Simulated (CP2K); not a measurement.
**BHOF2 (difluorohydroxyborane) at HF/3-21G**

What is the vertical singlet–triplet gap of BHOF2 (difluorohydroxyborane) at HF/3-21G? 

Program for the calculation: CP2K 2026.2.

4 further runs of the same task are left out: 4 set aside as unsound or not needed.

### Step 1. The system as given

BHOF2: 5 atoms, total charge 0, spin state singlet. SMILES: `OB(F)F`. Geometry: relaxed at PBE0-D4/def2-TZVP.

Bond lengths: O1–B2 1.345 Å, B2–F3 1.317 Å, B2–F4 1.327 Å, O1–H5 0.960 Å. Angles: O1–B2–F3 119.5°, O1–B2–F4 122.2°, F3–B2–F4 118.3°, B2–O1–H5 113.5°.

### Step 2. A single-point energy at HF/3-21G

Contents of qs.inp:

```
&GLOBAL
  PROJECT qs
  RUN_TYPE ENERGY
  PRINT_LEVEL MEDIUM
&END GLOBAL

&FORCE_EVAL
  METHOD Quickstep
  &DFT
    BASIS_SET_FILE_NAME ./3_21g.basis
    POTENTIAL_FILE_NAME POTENTIAL
    &QS
      METHOD GAPW
      EPS_DEFAULT 1.0E-10
    &END QS
    &MGRID
      CUTOFF 280
      REL_CUTOFF 50
      NGRIDS 4
    &END MGRID
    &POISSON
      PERIODIC NONE
      POISSON_SOLVER MULTIPOLE
    &END POISSON
    &SCF
      SCF_GUESS ATOMIC
      EPS_SCF 1.0E-07
      MAX_SCF 100
      ADDED_MOS 3
      &DIAGONALIZATION
        ALGORITHM STANDARD
      &END DIAGONALIZATION
      &MIXING
        METHOD DIRECT_P_MIXING
        ALPHA 0.4
      &END MIXING
    &END SCF
    &XC
      &XC_FUNCTIONAL NONE
      &END XC_FUNCTIONAL
      &HF
        FRACTION 1
        &SCREENING
          EPS_SCHWARZ 1.0E-10
        &END SCREENING
        &MEMORY
          MAX_MEMORY 1050
        &END MEMORY
      &END HF
    &END XC
    &PRINT
      &MOMENTS
        PERIODIC F
        REFERENCE COM
        MAX_MOMENT 1
      &END MOMENTS
      &MO ON
        ENERGIES T
        OCCUPATION_NUMBERS T
        NDIGITS 6
        &EACH
          QS_SCF 0
        &END EACH
        ADD_LAST NUMERIC
      &END MO
      &LOWDIN ON
      &END LOWDIN
      &HIRSHFELD OFF
      &END HIRSHFELD
      &MO_MOLDEN ON
        NDIGITS 8
      &END MO_MOLDEN
    &END PRINT
  &END DFT
  &SUBSYS
    &CELL
      ABC 8.2 9.4 8.9
      PERIODIC NONE
    &END CELL
    &COORD
      O      0.038630     1.000750     0.174310
      B      0.105760    -0.342460     0.137210
      F      0.731030    -0.986880     1.100700
      F     -0.439530    -1.051930    -0.843330
      H     -0.435890     1.380520    -0.568880
    &END COORD
    &TOPOLOGY
      &CENTER_COORDINATES
      &END CENTER_COORDINATES
    &END TOPOLOGY
    &KIND O
      BASIS_SET 3-21G
      POTENTIAL ALL
      LEBEDEV_GRID 194
      RADIAL_GRID 100
    &END KIND
    &KIND B
      BASIS_SET 3-21G
      POTENTIAL ALL
      LEBEDEV_GRID 194
      RADIAL_GRID 100
    &END KIND
    &KIND F
      BASIS_SET 3-21G
      POTENTIAL ALL
      LEBEDEV_GRID 194
      RADIAL_GRID 100
    &END KIND
    &KIND H
      BASIS_SET 3-21G
      POTENTIAL ALL
      LEBEDEV_GRID 194
      RADIAL_GRID 100
    &END KIND
  &END SUBSYS
&END FORCE_EVAL
```

Started as:

```bash
$ OMP_NUM_THREADS=1 cp2k.psmp qs.inp > qs.out
```

The log of the run:

```text
CP2K| version string:                                       CP2K version 2026.2
[...]
 GLOBAL| Method name                                                        CP2K
[...]
 GLOBAL| Run type                                                         ENERGY
[...]
 DFT| Spin restricted Kohn-Sham (RKS) calculation                            RKS
 DFT| Multiplicity                                                             1
[...]
 DFT| Charge                                                                   0
[...]
 QS| Method:                                                                GAPW
[...]
 QS| Density cutoff [a.u.]:                                                140.0
[...]
 QS| Relative density cutoff [a.u.]:                                        25.0
[...]
                             - Atoms:                                          5
[...]
                             - Spherical basis functions:                     38
[...]
 Number of electrons:                                                         32
[...]
     1 P_Mix/Diag. 0.40E+00    0.5     1.14597062      -298.0004589836 -2.98E+02
[...]
    16 DIIS/Diag.  0.79E-07    0.1     0.00000002      -297.5847566245 -2.27E-13
  *** SCF run converged in    16 steps ***
[...]
  Overlap energy of the core charge distribution:               0.00001552375915
  Self energy of the core charge distribution:               -299.69971136514124
  Core Hamiltonian energy:                                    -20.44437407284586
  Hartree energy:                                              75.51945439315112
  Exchange-correlation energy:                                  0.00000000000000
  Hartree-Fock Exchange energy:                               -32.74789385212566
[...]
                     Mulliken Population Analysis
 #  Atom  Element  Kind  Atomic population                           Net charge
       1     O        1          8.731253                             -0.731253
       2     B        2          3.881850                              1.118150
       3     F        3          9.398505                             -0.398505
       4     F        3          9.412248                             -0.412248
       5     H        4          0.576143                              0.423857
 # Total charge                             32.000000                  0.000000
[...]
  Dipole moment [Debye]
    X= -0.1127223E+01 Y=  0.1417314E+01 Z= -0.1705428E+01  Total=      2.4875485
 ENERGY| Total FORCE_EVAL ( QS ) energy [hartree]           -297.584756624508827
[...]
```

Wall time 3.3 s (1 thread of Arm Neoverse V2, shared host); peak memory 0.4 GiB.

### Step 3. The triplet

Contents of gas.inp:

```
&GLOBAL
   PROJECT gas
   RUN_TYPE ENERGY
   PRINT_LEVEL MEDIUM
&END GLOBAL

&FORCE_EVAL
   METHOD QUICKSTEP
   &DFT
      BASIS_SET_FILE_NAME ./3_21g.basis
      POTENTIAL_FILE_NAME POTENTIAL
      CHARGE 0
      MULTIPLICITY 3
      UNRESTRICTED_KOHN_SHAM T
      &QS
         METHOD GAPW
         EPS_DEFAULT 1.0E-10
      &END QS
      &MGRID
         CUTOFF 280
         REL_CUTOFF 50
         NGRIDS 4
      &END MGRID
      &POISSON
         PERIODIC NONE
         POISSON_SOLVER MULTIPOLE
      &END POISSON
      &SCF
         SCF_GUESS ATOMIC
         EPS_SCF 1.0E-07
         MAX_SCF 150
         ADDED_MOS 5
         &DIAGONALIZATION
            ALGORITHM STANDARD
         &END DIAGONALIZATION
         &MIXING
            METHOD DIRECT_P_MIXING
            ALPHA 0.4
         &END MIXING
      &END SCF
      &XC
         &XC_FUNCTIONAL NONE
         &END XC_FUNCTIONAL
         &HF
            FRACTION 1
            &SCREENING
               EPS_SCHWARZ 1.0E-10
               SCREEN_ON_INITIAL_P F
            &END SCREENING
            &INTERACTION_POTENTIAL
               POTENTIAL_TYPE COULOMB
            &END INTERACTION_POTENTIAL
            &MEMORY
               MAX_MEMORY 1050
            &END MEMORY
         &END HF
      &END XC
      &PRINT
         &MOMENTS
            PERIODIC F
            REFERENCE COM
            MAX_MOMENT 1
         &END MOMENTS
         &MO ON
            ENERGIES T
            OCCUPATION_NUMBERS T
            NDIGITS 6
            &EACH
               QS_SCF 0
            &END EACH
            ADD_LAST NUMERIC
         &END MO
         &LOWDIN ON
         &END LOWDIN
         &HIRSHFELD OFF
         &END HIRSHFELD
         &MO_MOLDEN ON
            NDIGITS 8
         &END MO_MOLDEN
      &END PRINT
   &END DFT
   &SUBSYS
      &CELL
         ABC [angstrom] 8.2 9.4 8.9
         PERIODIC NONE
      &END CELL
      &COORD
         O      0.038630     1.000750     0.174310
         B      0.105760    -0.342460     0.137210
         F      0.731030    -0.986880     1.100700
         F     -0.439530    -1.051930    -0.843330
         H     -0.435890     1.380520    -0.568880
      &END COORD
      &TOPOLOGY
         &CENTER_COORDINATES
         &END CENTER_COORDINATES
      &END TOPOLOGY
      &KIND O
         BASIS_SET 3-21G
         POTENTIAL ALL
         LEBEDEV_GRID 194
         RADIAL_GRID 100
      &END KIND
      &KIND B
         BASIS_SET 3-21G
         POTENTIAL ALL
         LEBEDEV_GRID 194
         RADIAL_GRID 100
      &END KIND
      &KIND F
         BASIS_SET 3-21G
         POTENTIAL ALL
         LEBEDEV_GRID 194
         RADIAL_GRID 100
      &END KIND
      &KIND H
         BASIS_SET 3-21G
         POTENTIAL ALL
         LEBEDEV_GRID 194
         RADIAL_GRID 100
      &END KIND
   &END SUBSYS
&END FORCE_EVAL
```

Started as:

```bash
$ OMP_NUM_THREADS=1 cp2k.psmp -i gas.inp -o gas.out
```

The log of the run:

```text
CP2K| version string:                                       CP2K version 2026.2
[...]
 GLOBAL| Method name                                                        CP2K
[...]
 GLOBAL| Run type                                                         ENERGY
[...]
 DFT| Spin unrestricted (spin-polarized) Kohn-Sham calculation               UKS
 DFT| Multiplicity                                                             3
[...]
 DFT| Charge                                                                   0
[...]
 QS| Method:                                                                GAPW
[...]
 QS| Density cutoff [a.u.]:                                                140.0
[...]
 QS| Relative density cutoff [a.u.]:                                        25.0
[...]
                             - Atoms:                                          5
[...]
                             - Spherical basis functions:                     38
[...]
 Number of electrons:                                                         17
[...]
     1 P_Mix/Diag. 0.40E+00    0.5     0.92819492      -298.1267583912 -2.98E+02
[...]
    45 DIIS/Diag.  0.50E-07    0.2     0.00000009      -297.2385716329  1.14E-13
  *** SCF run converged in    45 steps ***
[...]
  Overlap energy of the core charge distribution:               0.00001552375915
  Self energy of the core charge distribution:               -299.69971136514124
  Core Hamiltonian energy:                                    -20.34181628600464
  Hartree energy:                                              75.73356844849519
  Exchange-correlation energy:                                  0.00000000000000
  Hartree-Fock Exchange energy:                               -32.67895009937983
[...]
  Ideal and single determinant S**2 :                    2.000000       2.003325
[...]
                     Mulliken Population Analysis
 #  Atom  Element  Kind  Atomic population (alpha,beta) Net charge  Spin moment
       1     O        1         4.580115     3.578333    -0.158448     1.001783
       2     B        2         1.997291     1.906168     1.096540     0.091123
       3     F        3         4.694505     4.669210    -0.363715     0.025295
       4     F        3         4.686500     4.669330    -0.355830     0.017170
       5     H        4         1.041588     0.176959    -0.218547     0.864629
 # Total charge and spin       17.000000    15.000000     0.000000     2.000000
[...]
  Dipole moment [Debye]
    X=  0.7493474E+00 Y= -0.6906156E+00 Z=  0.1156249E+01  Total=      1.5412275
 ENERGY| Total FORCE_EVAL ( QS ) energy [hartree]           -297.238571632889489
[...]
```

Run time: 11 s. Hardware: 1 thread of Arm Neoverse V2, shared host; peak memory 0.42 GiB.

### Step 4. Results

At HF/3-21G:

| quantity | value |
| --- | --- |
| singlet: total energy | -297.58476 Eh |
| singlet: dipole moment | 2.49 D |
| singlet: HOMO energy | -15.04 eV |
| singlet: LUMO energy | 5.93 eV |
| singlet: HOMO–LUMO gap | 20.97 eV |
| triplet: total energy | -297.23857 Eh |
| triplet: dipole moment | 1.54 D |
| triplet: HOMO energy (highest over α and β) | -3.75 eV |
| triplet: LUMO energy (lowest over α and β) | -1.90 eV |
| triplet: ⟨S²⟩ | 2.003 |
| vertical energy of the triplet above the singlet | 9.420 eV |

**Reading.** At this shape the triplet lies 9.42 eV (909 kJ/mol) above the singlet.
